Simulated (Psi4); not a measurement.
# SeO (Selenium monoxide): UTPSS/def2-TZVP (Cholesky decomposition, cholesky tolerance 0.001, sweep point 6)

What is the vertical electron affinity of SeO (Selenium monoxide) at UTPSS/def2-TZVP (Cholesky decomposition, cholesky tolerance 0.001, sweep point 6)? The job is set up through a Python script.

Program for the calculation: Psi4 1.11.

2 further runs of the same task are left out: 2 for a known fault of the program.

### Step 1. Starting point

SeO has 2 atoms, charge 0, and is taken as a triplet. SMILES: `O=[Se]`. Geometry: a GFN2-xTB relaxation, a rough one for these elements and not checked as a minimum.

Bond lengths: O1–Se2 1.604 Å.

### Step 2. The energy at UTPSS/def2-TZVP (Cholesky decomposition, cholesky tolerance 0.001, sweep point 6)

Input file job.py:

```python
import psi4

psi4.set_memory('1600 MB')
psi4.set_num_threads(1)
psi4.core.set_output_file('output.dat', False)

geom = psi4.geometry("""
0 3
O      0.000000     0.000000     0.000000
Se     0.000000     0.000000     1.604210
symmetry c1
""")

options = {'basis': 'def2-TZVP', 'reference': 'uks', 'puream': True, 'scf_type': 'cd', 'dft_radial_points': 99, 'dft_spherical_points': 590, 'cholesky_tolerance': 0.001, 'maxiter': 150}
psi4.set_options(options)

energy_value, wavefunction = psi4.energy("TPSS", return_wfn=True)
print('E =', round(energy_value, 9))
for k, v in sorted(psi4.core.scalar_variables().items()):
    print(f'{k:45s} {v:18.10f}')
```

Command:

```bash
$ python job.py
```

output.dat:

```text
[...]
  Running in c1 symmetry.
[...]
  Nuclear repulsion =   89.724039435136334
[...]
  Multiplicity = 3
[...]
  Nalpha       = 22
  Nbeta        = 20
[...]
    Number of basis functions: 79
[...]
   @UKS iter   1: -2476.01373320756102   -1.80864e+00   2.66884e-02 ADIIS/DIIS
[...]
   @UKS iter  10: -2476.69832799495907   -2.31330e-08   4.10880e-07 DIIS
[...]
   @S^2 Observed:                2.005305994E+00
[...]
    Orbital Energies [Eh]
    ---------------------
    Alpha Occupied:
       1A   -452.862548     2A    -57.604275     3A    -51.673613
       4A    -51.673576     5A    -51.673576     6A    -18.941273
       7A     -7.671999     8A     -5.629849     9A     -5.627175
      10A     -5.627175    11A     -2.037358    12A     -2.034157
      13A     -2.034157    14A     -2.032233    15A     -2.032233
      16A     -0.976406    17A     -0.620532    18A     -0.383626
      19A     -0.380014    20A     -0.380014    21A     -0.221461
      22A     -0.221461
    Alpha Virtual:
      23A     -0.038558    24A      0.180689    25A      0.180689
[...]
  @UKS Final Energy: -2476.69832799495907
   => Energetics <=
    Nuclear Repulsion Energy =             89.7240394351363335
    One-Electron Energy =               -3624.0704143284146994
    Two-Electron Energy =                1153.2889759301544927
    DFT Exchange-Correlation Energy =     -95.6409290318353982
    Empirical Dispersion Energy =           0.0000000000000000
    VV10 Nonlocal Energy =                  0.0000000000000000
    Total Energy =                      -2476.6983279949590724
[...]
 Multipole Moments:
 ------------------------------------------------------------------------------------
     Multipole            Electronic (a.u.)      Nuclear  (a.u.)        Total (a.u.)
 ------------------------------------------------------------------------------------
 L = 1.  Multiply by 2.5417464519 to convert [e a0] to [Debye]
 Dipole X            :          0.0000000            0.0000000            0.0000000
 Dipole Y            :         -0.0000000            0.0000000           -0.0000000
 Dipole Z            :          3.7561312           -3.0186736            0.7374577
 Magnitude           :                                                    0.7374577
[...]
```

The script printed:

```text
E = -2476.698327995
CURRENT ENERGY                                  -2476.6983279950
CURRENT REFERENCE ENERGY                        -2476.6983279950
DD SOLVATION ENERGY                                 0.0000000000
DFT FUNCTIONAL TOTAL ENERGY                     -2476.6983279950
DFT TOTAL ENERGY                                -2476.6983279950
DFT VV10 ENERGY                                     0.0000000000
DFT XC ENERGY                                     -95.6409290318
GRID ELECTRONS ALPHA                               21.9999999596
GRID ELECTRONS BETA                                19.9999999816
GRID ELECTRONS TOTAL                               41.9999999412
NUCLEAR REPULSION ENERGY                           89.7240394351
ONE-ELECTRON ENERGY                             -3624.0704143284
PCM POLARIZATION ENERGY                             0.0000000000
PE ENERGY                                           0.0000000000
SCF ITERATION ENERGY                            -2476.6983279950
SCF ITERATIONS                                     10.0000000000
SCF TOTAL ENERGY                                -2476.6983279950
TWO-ELECTRON ENERGY                              1153.2889759302
XC GRID RADIAL POINTS                              99.0000000000
XC GRID SPHERICAL POINTS                          590.0000000000
XC GRID TOTAL POINTS                           109740.0000000000
```

Wall time 22 s (1 thread of Intel Xeon Platinum 8259CL at 2.50GHz (Skylake/Cascade Lake), shared host); peak memory 0.81 GiB.

### Step 3. The doublet anion, same level

Input file calc.py:

```python
import psi4

psi4.set_memory(1600000000)
psi4.set_num_threads(1)
psi4.core.set_output_file('output.dat', False)

molecule = psi4.geometry("""
-1 2
O      0.000000     0.000000     0.000000
Se     0.000000     0.000000     1.604210
symmetry c1
""")

options = {'reference': 'uks', 'puream': True, 'scf_type': 'cd', 'dft_radial_points': 99, 'dft_spherical_points': 590, 'cholesky_tolerance': 0.001, 'maxiter': 150}
psi4.set_options(options)

E = psi4.energy('tpss/def2-TZVP')
print('E =', round(E, 9))
for k, v in sorted(psi4.core.scalar_variables().items()):
    print(f'{k:45s} {v:18.10f}')
```

Command:

```bash
$ python calc.py
```

output.dat:

```text
[...]
  Running in c1 symmetry.
[...]
  Nuclear repulsion =   89.724039435136334
[...]
  Multiplicity = 2
[...]
  Nalpha       = 22
  Nbeta        = 21
[...]
    Number of basis functions: 79
[...]
   @UKS iter   1: -2475.79455727137838   -1.58947e+00   2.85186e-02 ADIIS/DIIS
[...]
   @UKS iter  10: -2476.72700614649284   -4.45225e-08   7.12965e-07 DIIS
[...]
   @S^2 Observed:                7.530557812E-01
[...]
    Orbital Energies [Eh]
    ---------------------
    Alpha Occupied:
       1A   -452.550130     2A    -57.293174     3A    -51.363264
       4A    -51.362932     5A    -51.359808     6A    -18.618701
       7A     -7.361122     8A     -5.321487     9A     -5.319779
      10A     -5.309824    11A     -1.729989    12A     -1.727757
      13A     -1.720094    14A     -1.718750    15A     -1.716972
      16A     -0.671396    17A     -0.314922    18A     -0.096527
      19A     -0.092482    20A     -0.067433    21A      0.059587
      22A      0.089857
    Alpha Virtual:
      23A      0.219025    24A      0.398199    25A      0.411193
[...]
  @UKS Final Energy: -2476.72700614649284
   => Energetics <=
    Nuclear Repulsion Energy =             89.7240394351363335
    One-Electron Energy =               -3636.8453145271432732
    Two-Electron Energy =                1166.3173532586592955
    DFT Exchange-Correlation Energy =     -95.9230843131454805
    Empirical Dispersion Energy =           0.0000000000000000
    VV10 Nonlocal Energy =                  0.0000000000000000
    Total Energy =                      -2476.7270061464928403
[...]
 Multipole Moments:
 ------------------------------------------------------------------------------------
     Multipole            Electronic (a.u.)      Nuclear  (a.u.)        Total (a.u.)
 ------------------------------------------------------------------------------------
 L = 1.  Multiply by 2.5417464519 to convert [e a0] to [Debye]
 Dipole X            :         -0.0000000            0.0000000           -0.0000000
 Dipole Y            :         -0.0000000            0.0000000           -0.0000000
 Dipole Z            :          3.7064618           -3.0186736            0.6877882
 Magnitude           :                                                    0.6877882
[...]
```

On the terminal:

```text
E = -2476.727006146
CURRENT ENERGY                                  -2476.7270061465
CURRENT REFERENCE ENERGY                        -2476.7270061465
DD SOLVATION ENERGY                                 0.0000000000
DFT FUNCTIONAL TOTAL ENERGY                     -2476.7270061465
DFT TOTAL ENERGY                                -2476.7270061465
DFT VV10 ENERGY                                     0.0000000000
DFT XC ENERGY                                     -95.9230843131
GRID ELECTRONS ALPHA                               21.9999999623
GRID ELECTRONS BETA                                20.9999999740
GRID ELECTRONS TOTAL                               42.9999999362
NUCLEAR REPULSION ENERGY                           89.7240394351
ONE-ELECTRON ENERGY                             -3636.8453145271
PCM POLARIZATION ENERGY                             0.0000000000
PE ENERGY                                           0.0000000000
SCF ITERATION ENERGY                            -2476.7270061465
SCF ITERATIONS                                     10.0000000000
SCF TOTAL ENERGY                                -2476.7270061465
TWO-ELECTRON ENERGY                              1166.3173532587
XC GRID RADIAL POINTS                              99.0000000000
XC GRID SPHERICAL POINTS                          590.0000000000
XC GRID TOTAL POINTS                           109740.0000000000
```

Run time: 22 s. Hardware: 1 thread of Intel Xeon Platinum 8259CL at 2.50GHz (Skylake/Cascade Lake), shared host; peak memory 0.81 GiB.

### Step 4. Results

At UTPSS/def2-TZVP (Cholesky decomposition, cholesky tolerance 0.001, sweep point 6):

| quantity | value |
| --- | --- |
| triplet SeO: total energy | -2476.69833 Eh |
| triplet SeO: dipole moment | 1.87 D |
| triplet SeO: HOMO energy (highest over α and β) | -6.03 eV |
| triplet SeO: LUMO energy (lowest over α and β) | -4.27 eV |
| triplet SeO: ⟨S²⟩ | 2.005 |
| doublet anion: total energy | -2476.72701 Eh |
| doublet anion: HOMO energy (highest over α and β) | 2.66 eV |
| doublet anion: LUMO energy (lowest over α and β) | 3.03 eV |
| doublet anion: ⟨S²⟩ | 0.753 |
| vertical electron affinity (to the doublet anion) | 0.780 eV |

In words: At fixed nuclei the extra electron is bound by 0.78 eV (18.0 kcal/mol). The basis has no diffuse functions, so the error can be as large as this value. The HOMO (doublet anion) lies at positive energy, 2.66 eV, as semi-local functionals often give for anions; only total energies tell whether the electron is bound.
